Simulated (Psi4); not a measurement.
# SnH2Cl2 (SMILES [Cl][SnH2][Cl]): HF/STO-3G

What is the energy change on altering one bond length of SnH2Cl2 at HF/STO-3G? 

Program for the calculation: Psi4 1.11.

**1. Starting point**

The species is SnH2Cl2 (5 atoms), meant as a singlet with charge 0. SMILES: `[Cl][SnH2][Cl]`. The shape is that of a PBE0-D4/def2-TZVP optimisation.

Bond lengths: Cl1–Sn2 2.316 Å, Sn2–Cl3 2.316 Å, Sn2–H4 1.695 Å, Sn2–H5 1.695 Å. Angles: Cl1–Sn2–Cl3 106.5°, Cl1–Sn2–H4 107.8°, Cl1–Sn2–H5 107.8°, Cl3–Sn2–H4 107.8°, Cl3–Sn2–H5 107.8°, H4–Sn2–H5 118.6°.

**2. Energy and gradient at HF/STO-3G**

input.dat

```
memory 2200 MB

molecule molecule1 {
  0 1
  Cl    -1.795300    -0.326200     1.206500
  Sn     0.192400    -0.102900     0.038600
  Cl    -0.250400     1.295500    -1.753900
  H      0.602200    -1.626300    -0.582100
  H      1.301000     0.686300     1.049400
  symmetry c1
  no_reorient
  no_com
}

set basis STO-3G
set puream true
set e_convergence 1e-09
set d_convergence 1e-08
set scf_type pk

energy_value, wavefunction = gradient("scf", return_wfn=True)
oeprop(wavefunction, "DIPOLE", "MULLIKEN_CHARGES", "WIBERG_LOWDIN_INDICES", title="SCF")
print_variables()
```

The run is started by

```console
$ psi4 -n 1 input.dat output.dat
```

output.dat:

```text
[...]
  Running in c1 symmetry.
[...]
  Nuclear repulsion =  472.024953516361109
[...]
  Multiplicity = 1
[...]
  Nalpha       = 43
  Nbeta        = 43
[...]
    Number of basis functions: 47
[...]
   @RHF iter   1: -6873.66088923014286   -3.15531e+00   8.18739e-03 ADIIS/DIIS
[...]
   @RHF iter   8: -6873.77365475266924   -1.27329e-11   4.78166e-09 DIIS
[...]
    Orbital Energies [Eh]
    ---------------------
    Doubly Occupied:
       1A   -1030.009182     2A   -153.639350     3A   -145.469241
       4A   -145.469085     5A   -145.468709     6A   -103.625560
       7A   -103.625554     8A    -29.713660     9A    -26.696532
      10A    -26.695896    11A    -26.694593    12A    -18.299058
      13A    -18.298814    14A    -18.297900    15A    -18.296882
      16A    -18.296690    17A    -10.320403    18A    -10.320156
      19A     -7.763735    20A     -7.763463    21A     -7.758914
      22A     -7.758878    23A     -7.758860    24A     -7.758747
      25A     -4.919219    26A     -3.674541    27A     -3.671896
      28A     -3.667203    29A     -1.034557    30A     -1.025314
      31A     -0.995504    32A     -0.992509    33A     -0.990755
      34A     -0.968483    35A     -0.944282    36A     -0.592262
[...]
  @RHF Final Energy: -6873.77365475266924
   => Energetics <=
    Nuclear Repulsion Energy =            472.0249535163611085
    One-Electron Energy =              -10447.2807439104290097
    Two-Electron Energy =                3101.4821356413995090
    Total Energy =                      -6873.7736547526692448
[...]
  -Total Gradient:
     Atom            X                  Y                   Z
    ------   -----------------  -----------------  -----------------
       1       -0.001083657185    -0.000129022337     0.000646743613
       2       -0.015850256674     0.007696890345    -0.004062373407
       3       -0.000228406003     0.000756976952    -0.000975172841
       4        0.003713900858    -0.020300470168    -0.009184802959
       5        0.013448419203     0.011975625045     0.013575605650
[...]
 Multipole Moments:
 ------------------------------------------------------------------------------------
     Multipole            Electronic (a.u.)      Nuclear  (a.u.)        Total (a.u.)
 ------------------------------------------------------------------------------------
 L = 1.  Multiply by 2.5417464519 to convert [e a0] to [Debye]
 Dipole X            :         45.3091992          -43.9431244            1.3660748
 Dipole Y            :        -20.3005874           19.6401126           -0.6604748
 Dipole Z            :         13.4062694          -13.0551729            0.3510964
 Magnitude           :                                                    1.5574517
[...]
  Mulliken Charges: (a.u.)
   Center  Symbol    Alpha    Beta     Spin     Total
       1    CL     8.71535  8.71535  0.00000 -0.43071
       2    SN    24.42557 24.42557  0.00000  1.14886
       3    CL     8.71536  8.71536  0.00000 -0.43071
       4     H     0.57186  0.57186  0.00000 -0.14371
       5     H     0.57186  0.57186  0.00000 -0.14373
   Total alpha = 43.00000, Total beta = 43.00000, Total charge = -0.00000
  Wiberg Bond Indices using Orthogonal Lowdin Orbitals:
[...]
```

Run time: 5.1 s. Hardware: 1 thread of Intel Xeon Platinum 8259CL at 2.50GHz (Skylake/Cascade Lake), shared host; peak memory 0.19 GiB.

**3. The distorted shape at the same level**

calc.dat

```
memory 2200 mb

molecule mol {
  0 1
  Cl    -1.662464    -0.745706     1.744232
  Sn     0.325236    -0.522406     0.576332
  Cl    -0.250400     1.295500    -1.753900
  H      0.735036    -2.045806    -0.044368
  H      1.433836     0.266794     1.587132
  symmetry c1
  no_reorient
  no_com
}

set basis STO-3G
set reference rhf
set puream true
set e_convergence 1e-09
set d_convergence 1e-08
set scf_type pk

e_tot, wfn = gradient("scf", return_wfn=True)
```

The run is started by

```console
$ psi4 calc.dat calc.out -n 1
```

calc.out:

```text
[...]
  Running in c1 symmetry.
[...]
  Nuclear repulsion =  420.788770684442568
[...]
  Multiplicity = 1
[...]
  Nalpha       = 43
  Nbeta        = 43
[...]
    Number of basis functions: 47
[...]
   @RHF iter   1: -6873.57046956973863   -3.45720e+00   8.02967e-03 ADIIS/DIIS
[...]
   @RHF iter   9: -6873.68451693695988   -1.36424e-11   8.70808e-09 DIIS
[...]
    Orbital Energies [Eh]
    ---------------------
    Doubly Occupied:
       1A   -1030.025505     2A   -153.655740     3A   -145.485882
       4A   -145.485432     5A   -145.485025     6A   -103.651166
       7A   -103.533668     8A    -29.730100     9A    -26.713573
      10A    -26.712440    11A    -26.711047    12A    -18.316108
      13A    -18.315931    14A    -18.314720    15A    -18.313266
      16A    -18.313090    17A    -10.344355    18A    -10.233950
      19A     -7.787696    20A     -7.782977    21A     -7.782797
      22A     -7.676857    23A     -7.673263    24A     -7.673254
      25A     -4.935456    26A     -3.690611    27A     -3.688239
      28A     -3.683726    29A     -1.047295    30A     -1.012762
      31A     -1.011644    32A     -1.006974    33A     -1.006934
      34A     -0.972868    35A     -0.890149    36A     -0.602045
[...]
  @RHF Final Energy: -6873.68451693695988
   => Energetics <=
    Nuclear Repulsion Energy =            420.7887706844425679
    One-Electron Energy =              -10344.9998901282360748
    Two-Electron Energy =                3050.5266025068331146
    Total Energy =                      -6873.6845169369598807
[...]
 Multipole Moments:
 ------------------------------------------------------------------------------------
     Multipole            Electronic (a.u.)      Nuclear  (a.u.)        Total (a.u.)
 ------------------------------------------------------------------------------------
 L = 1.  Multiply by 2.5417464519 to convert [e a0] to [Debye]
 Dipole X            :         28.0907203          -26.6224919            1.4682284
 Dipole Y            :         33.8676535          -35.0597373           -1.1920838
 Dipole Z            :        -55.9994399           57.0602955            1.0608555
 Magnitude           :                                                    2.1684494
[...]
  -Total Gradient:
     Atom            X                  Y                   Z
    ------   -----------------  -----------------  -----------------
       1       -0.003684793268    -0.002140381592     0.004611864657
       2        0.003095384360    -0.040766329788     0.056516605914
       3       -0.017760952075     0.056225200176    -0.072089154793
       4        0.004438368026    -0.022364983665    -0.005595249056
       5        0.013911992954     0.009046493949     0.016555933498
[...]
```

It took 5.7 s on 1 thread of Intel Xeon Platinum 8259CL at 2.50GHz (Skylake/Cascade Lake), shared host; peak memory 0.2 GiB.

**4. What came out**

At HF/STO-3G:

```
                                                           quantity           value
                                          first shape: total energy  -6873.77365 Eh
                                         first shape: dipole moment          3.96 D
                                           first shape: HOMO energy       -10.19 eV
                                           first shape: LUMO energy         7.24 eV
                                         first shape: HOMO–LUMO gap        17.44 eV
                              first shape: largest force on an atom      1.162 eV/Å
                                      distorted shape: total energy  -6873.68452 Eh
                                     distorted shape: dipole moment          5.51 D
                                       distorted shape: HOMO energy        -8.67 eV
                                       distorted shape: LUMO energy         2.75 eV
                                     distorted shape: HOMO–LUMO gap        11.42 eV
                          distorted shape: largest force on an atom      4.789 eV/Å
energy change with the Sn2–Cl3 bond stretched from 2.316 to 3.011 Å        2.426 eV
```

**Reading.** With the Sn2–Cl3 bond stretched from 2.316 to 3.011 Å the energy rises by 2.43 eV (234 kJ/mol). The first shape isn't relaxed at this level, so the change isn't measured from a minimum. The minimal basis adds a large error of its own. The largest force (first shape) is 1.16 eV/Å: the shape isn't a stationary point for this species at this level. Mulliken charges (first shape) run from -0.43 on Cl1 to +1.15 on Sn2; they depend strongly on the basis. Relativity is left out (first shape) although the molecule holds a heavy atom. Relativity is left out (distorted shape) although the molecule holds a heavy atom.
